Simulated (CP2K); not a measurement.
# PBE/6-31G(d) (spherical functions, ngrids 5) run of C7H8OSi (SMILES C1=C[C@H]2C=C[Si@H](C=C2)O1)

What is the energy difference between two shapes of C7H8OSi at PBE/6-31G* (spherical functions, ngrids 5)? 

The calculation is run with CP2K 2026.2.

## Step 1: The system as given

The species is C7H8OSi (17 atoms), meant as a singlet with charge 0. As SMILES, `C1=C[C@H]2C=C[Si@H](C=C2)O1`. The coordinates come from a GFN2-xTB relaxation.

Some bond lengths: C1–C2 1.327 Å, C2–C3 1.520 Å, C3–C4 1.510 Å, C4–C5 1.328 Å, C5–Si6 1.881 Å, Si6–C7 1.881 Å, C3–C8 1.510 Å, C7–C8 1.328 Å, C1–O9 1.347 Å, Si6–O9 1.655 Å, C1–H10 1.085 Å, C2–H11 1.079 Å, C3–H12 1.093 Å, C4–H13 1.084 Å, C5–H14 1.080 Å, Si6–H15 1.447 Å. Some angles: C1–C2–C3 126.8°, C2–C1–O9 127.9°, C2–C3–C4 108.9°, C2–C3–C8 108.9°, C4–C3–C8 113.4°, C3–C4–C5 122.1°, C4–C5–Si6 113.5°, C5–Si6–C7 99.1°, C5–Si6–O9 105.1°, C7–Si6–O9 105.1°.

## Step 2: Energy and forces at PBE/6-31G(d) (spherical functions, ngrids 5)

File mol.inp:

```
&global
 project mol
 run_type ENERGY_FORCE
 print_level MEDIUM
&end

&force_eval
 method Quickstep
 &dft
  basis_set_file_name ./6_31gs.basis
  potential_file_name POTENTIAL
  &qs
   method GAPW
   eps_default 1.0E-10
  &end
  &mgrid
   cutoff 320
   rel_cutoff 50
   ngrids 5
  &end
  &poisson
   periodic NONE
   poisson_solver WAVELET
  &end
  &scf
   scf_guess ATOMIC
   eps_scf 5.0E-07
   max_scf 50
   &ot
    minimizer DIIS
    preconditioner FULL_ALL
   &end
   &outer_scf
    eps_scf 5.0E-07
    max_scf 5
   &end
  &end
  &xc
   &xc_functional
    &gga_x_pbe
    &end
    &gga_c_pbe
    &end
   &end
  &end
  &print
   &moments
    periodic F
    reference COM
    max_moment 1
   &end
   &mo_cubes
    nlumo 5
    nhomo -1
    write_cube F
   &end
   &hirshfeld OFF
   &end
  &end
 &end
 # atoms, cell and kinds
 &subsys
  # vacuum box
  &cell
   abc 12.5 12.5 12.5
   periodic NONE
  &end
  &coord
   C     -0.712480    -1.787710     0.000000
   C     -1.463190    -0.692980     0.000000
   C     -0.974110     0.746540     0.000000
   C     -0.182880     0.993460     1.262520
   C      1.043590     0.513140     1.431360
   Si     1.636060    -0.553320     0.000000
   C      1.043590     0.513140    -1.431360
   C     -0.182880     0.993460    -1.262520
   O      0.632490    -1.869280     0.000000
   H     -1.174010    -2.769640     0.000000
   H     -2.533590    -0.830010     0.000000
   H     -1.852770     1.397450     0.000000
   H     -0.688340     1.569390     2.028920
   H      1.581610     0.700160     2.348370
   H      2.933610    -1.193370     0.000000
   H      1.581610     0.700160    -2.348370
   H     -0.688340     1.569390    -2.028920
  &end
  &topology
   &center_coordinates
   &end
  &end
  &kind C
   basis_set 6-31Gs
   potential ALL
  &end
  &kind Si
   basis_set 6-31Gs
   potential ALL
  &end
  &kind O
   basis_set 6-31Gs
   potential ALL
  &end
  &kind H
   basis_set 6-31Gs
   potential ALL
  &end
 &end
 # extra output
 &print
  &forces ON
  &end
 &end
&end
```

On the command line:

```
$ OMP_NUM_THREADS=4 cp2k.psmp -i mol.inp -o mol.out
```

Log:

```text
CP2K| version string:                                       CP2K version 2026.2
[...]
 GLOBAL| Method name                                                        CP2K
[...]
 GLOBAL| Run type                                                   ENERGY_FORCE
[...]
 DFT| Spin restricted Kohn-Sham (RKS) calculation                            RKS
 DFT| Multiplicity                                                             1
[...]
 DFT| Charge                                                                   0
[...]
 FUNCTIONAL| GGA_X_PBE:
[...]
 FUNCTIONAL| GGA_C_PBE:
[...]
 QS| Method:                                                                GAPW
[...]
 QS| Density cutoff [a.u.]:                                                160.0
[...]
 QS| Relative density cutoff [a.u.]:                                        25.0
[...]
                             - Atoms:                                         17
[...]
                             - Spherical basis functions:                    146
[...]
 Number of electrons:                                                         72
[...]
     1 OT DIIS     0.15E+00    3.7     0.24173359      -598.4619140386 -5.98E+02
[...]
     9 OT DIIS     0.15E+00    2.5     0.00000028      -635.6192000063 -1.93E-10
  *** SCF run converged in     9 steps ***
[...]
  Overlap energy of the core charge distribution:               0.00002346448546
  Self energy of the core charge distribution:               -413.64354547690971
  Core Hamiltonian energy:                                   -215.12971130386973
  Hartree energy:                                             142.47218404039072
  Exchange-correlation energy:                                -25.51403932134241
[...]
 HOMO - LUMO gap [eV] :    3.361848
 ENERGY| Total FORCE_EVAL ( QS ) energy [hartree]           -635.619200006397250
 FORCES| Atomic forces [hartree/bohr]
 FORCES|   Atom     x               y               z               |f|
 FORCES|      1  2.06186768E-03 -1.64314126E-02 -4.41533717E-09   1.65602723E-02
 FORCES|      2 -1.48551207E-02  1.79001079E-02 -3.43485541E-08   2.32613085E-02
 FORCES|      3 -1.38951792E-03  1.56567619E-03 -1.68209965E-07   2.09334708E-03
 FORCES|      4 -1.36131083E-02  6.07345797E-03 -3.84225147E-03   1.53937164E-02
 FORCES|      5  2.82539760E-02 -1.39291703E-02 -2.22781141E-03   3.15796151E-02
 FORCES|      6 -1.12511098E-02  3.70205572E-02  2.49726020E-07   3.86924945E-02
 FORCES|      7  2.82541190E-02 -1.39292280E-02  2.22783722E-03   3.15797703E-02
 FORCES|      8 -1.36138325E-02  6.07365241E-03  3.84239229E-03   1.53944687E-02
 FORCES|      9 -2.78025379E-03 -2.81194003E-02 -2.01238102E-08   2.82565123E-02
 FORCES|     10 -3.83454776E-03 -8.09191437E-03  1.82899223E-08   8.95448684E-03
 FORCES|     11 -1.07906062E-02 -3.59268885E-03  4.75600234E-09   1.13729765E-02
 FORCES|     12 -5.10381019E-03  3.46510387E-03  2.58841118E-09   6.16894021E-03
 FORCES|     13 -4.87238042E-03  4.99856317E-03  9.45359968E-03   1.17514370E-02
[...]
```

Wall time 2.4 min (4 threads of Intel Xeon Platinum 8375C at 2.90GHz (Ice Lake), shared host); peak memory 1.1 GiB.

## Step 3: The distorted shape

File gas.inp:

```
&GLOBAL
    PROJECT gas
    RUN_TYPE ENERGY_FORCE
    PRINT_LEVEL MEDIUM
&END GLOBAL

&FORCE_EVAL
    METHOD QS
    &DFT
        BASIS_SET_FILE_NAME ./6_31gs.basis
        POTENTIAL_FILE_NAME POTENTIAL
        ! Quickstep
        &QS
            METHOD GAPW
            EPS_DEFAULT 1.0E-10
        &END QS
        &MGRID
            CUTOFF 320
            REL_CUTOFF 50
            NGRIDS 5
        &END MGRID
        &POISSON
            PERIODIC NONE
            POISSON_SOLVER WAVELET
        &END POISSON
        ! SCF settings
        &SCF
            SCF_GUESS ATOMIC
            EPS_SCF 5.0E-07
            MAX_SCF 50
            &OT
                MINIMIZER DIIS
                PRECONDITIONER FULL_ALL
            &END OT
            &OUTER_SCF
                EPS_SCF 5.0E-07
                MAX_SCF 5
            &END OUTER_SCF
        &END SCF
        ! exchange and correlation
        &XC
            &XC_FUNCTIONAL
                &GGA_X_PBE
                &END GGA_X_PBE
                &GGA_C_PBE
                &END GGA_C_PBE
            &END XC_FUNCTIONAL
        &END XC
        &PRINT
            &MOMENTS
                PERIODIC F
                REFERENCE COM
                MAX_MOMENT 1
            &END MOMENTS
            &MO_CUBES
                NLUMO 5
                NHOMO -1
                WRITE_CUBE F
            &END MO_CUBES
            &HIRSHFELD OFF
            &END HIRSHFELD
        &END PRINT
    &END DFT
    ! atoms, cell and kinds
    &SUBSYS
        &CELL
            ABC 12.3 12.3 12.3
            PERIODIC NONE
        &END CELL
        &COORD
            C     -0.675519    -1.705252     0.111180
            C     -1.372158    -0.595204     0.180136
            C     -0.969539     0.857389    -0.136463
            C     -0.242240     1.048879     1.351197
            C      1.061699     0.300639     1.539225
            Si     1.590978    -0.579580    -0.054873
            C      1.200006     0.623627    -1.424031
            C     -0.123079     0.944283    -1.277881
            O      0.683872    -1.906262     0.081549
            H     -1.141629    -2.847281    -0.018992
            H     -2.360266    -0.767240     0.027235
            H     -1.988903     1.424484     0.126229
            H     -0.656755     1.630899     1.995445
            H      1.657263     0.853144     2.282827
            H      2.929404    -1.175240     0.035762
            H      1.779944     0.685902    -2.267805
            H     -0.707021     1.426071    -2.098627
        &END COORD
        &TOPOLOGY
            &CENTER_COORDINATES
            &END CENTER_COORDINATES
        &END TOPOLOGY
        &KIND C
            BASIS_SET 6-31Gs
            POTENTIAL ALL
        &END KIND
        &KIND Si
            BASIS_SET 6-31Gs
            POTENTIAL ALL
        &END KIND
        &KIND O
            BASIS_SET 6-31Gs
            POTENTIAL ALL
        &END KIND
        &KIND H
            BASIS_SET 6-31Gs
            POTENTIAL ALL
        &END KIND
    &END SUBSYS
    &PRINT
        &FORCES ON
        &END FORCES
    &END PRINT
&END FORCE_EVAL
```

On the command line:

```
$ OMP_NUM_THREADS=4 cp2k.psmp gas.inp > gas.out
```

Log:

```text
CP2K| version string:                                       CP2K version 2026.2
[...]
 GLOBAL| Method name                                                        CP2K
[...]
 GLOBAL| Run type                                                   ENERGY_FORCE
[...]
 DFT| Spin restricted Kohn-Sham (RKS) calculation                            RKS
 DFT| Multiplicity                                                             1
[...]
 DFT| Charge                                                                   0
[...]
 FUNCTIONAL| GGA_X_PBE:
[...]
 FUNCTIONAL| GGA_C_PBE:
[...]
 QS| Method:                                                                GAPW
[...]
 QS| Density cutoff [a.u.]:                                                160.0
[...]
 QS| Relative density cutoff [a.u.]:                                        25.0
[...]
                             - Atoms:                                         17
[...]
                             - Spherical basis functions:                    146
[...]
 Number of electrons:                                                         72
[...]
     1 OT DIIS     0.15E+00    3.3     0.24465167      -598.0927765981 -5.98E+02
[...]
    15 OT DIIS     0.15E+00    2.5     0.00000048      -635.4967813583  4.18E-08
  *** SCF run converged in    15 steps ***
[...]
  Overlap energy of the core charge distribution:               0.00004200136934
  Self energy of the core charge distribution:               -413.64354547690971
  Core Hamiltonian energy:                                   -215.49995539317439
  Hartree energy:                                             142.90496606372832
  Exchange-correlation energy:                                -25.37594873423828
[...]
 HOMO - LUMO gap [eV] :    2.649311
 ENERGY| Total FORCE_EVAL ( QS ) energy [hartree]           -635.496781332287128
 FORCES| Atomic forces [hartree/bohr]
 FORCES|   Atom     x               y               z               |f|
 FORCES|      1  1.01008241E-02 -1.12357768E-01 -1.26701944E-02   1.13520168E-01
 FORCES|      2  1.61394923E-02  2.78908821E-02 -2.15513800E-02   3.87665641E-02
 FORCES|      3 -3.22856834E-02 -1.14070019E-02  1.45103980E-01   1.49089403E-01
 FORCES|      4  1.41166785E-01 -1.32209850E-01 -1.24514077E-01   2.30024479E-01
 FORCES|      5 -7.60528655E-02  8.18757116E-02 -2.24025061E-02   1.13971675E-01
 FORCES|      6  4.25019924E-02  5.60583247E-02  3.55445016E-02   7.88185683E-02
 FORCES|      7 -4.53233796E-02 -3.06449370E-02  6.14797482E-02   8.22987263E-02
 FORCES|      8  1.04830952E-02  4.18175879E-02 -6.26542921E-02   7.60537064E-02
 FORCES|      9 -3.80956804E-02 -3.29042107E-02 -9.53021056E-03   5.12327323E-02
 FORCES|     10  9.32464744E-03  6.05483606E-02  1.34525056E-02   6.27217899E-02
 FORCES|     11 -6.86768619E-02 -1.14743887E-02 -1.66255300E-03   6.96486686E-02
 FORCES|     12  3.95877199E-02 -8.34882973E-03 -3.86013781E-02   5.59191999E-02
 FORCES|     13 -5.66427499E-02  7.84765388E-02  8.98741453E-02   1.32076986E-01
[...]
```

Run time: 2.8 min. Hardware: 4 threads of Intel Xeon Platinum 8375C at 2.90GHz (Ice Lake), shared host; peak memory 1.1 GiB.

## Step 4: What came out

Level: PBE/6-31G* (spherical functions, ngrids 5).

```
                                 quantity          value
                first shape: total energy  -635.61920 Eh
               first shape: dipole moment         1.34 D
                 first shape: HOMO energy       -4.86 eV
                 first shape: LUMO energy       -1.50 eV
               first shape: HOMO–LUMO gap        3.36 eV
    first shape: largest force on an atom     1.990 eV/Å
            distorted shape: total energy  -635.49678 Eh
           distorted shape: dipole moment         2.44 D
             distorted shape: HOMO energy       -4.70 eV
             distorted shape: LUMO energy       -2.05 eV
           distorted shape: HOMO–LUMO gap        2.65 eV
distorted shape: largest force on an atom    11.828 eV/Å
   energy change with the atoms displaced       3.331 eV
```

With the atoms displaced the energy rises by 3.33 eV (77 kcal/mol). The first shape isn't relaxed at this level, so the change isn't measured from a minimum. The largest force (first shape) is 1.99 eV/Å: the shape isn't a stationary point for this species at this level.
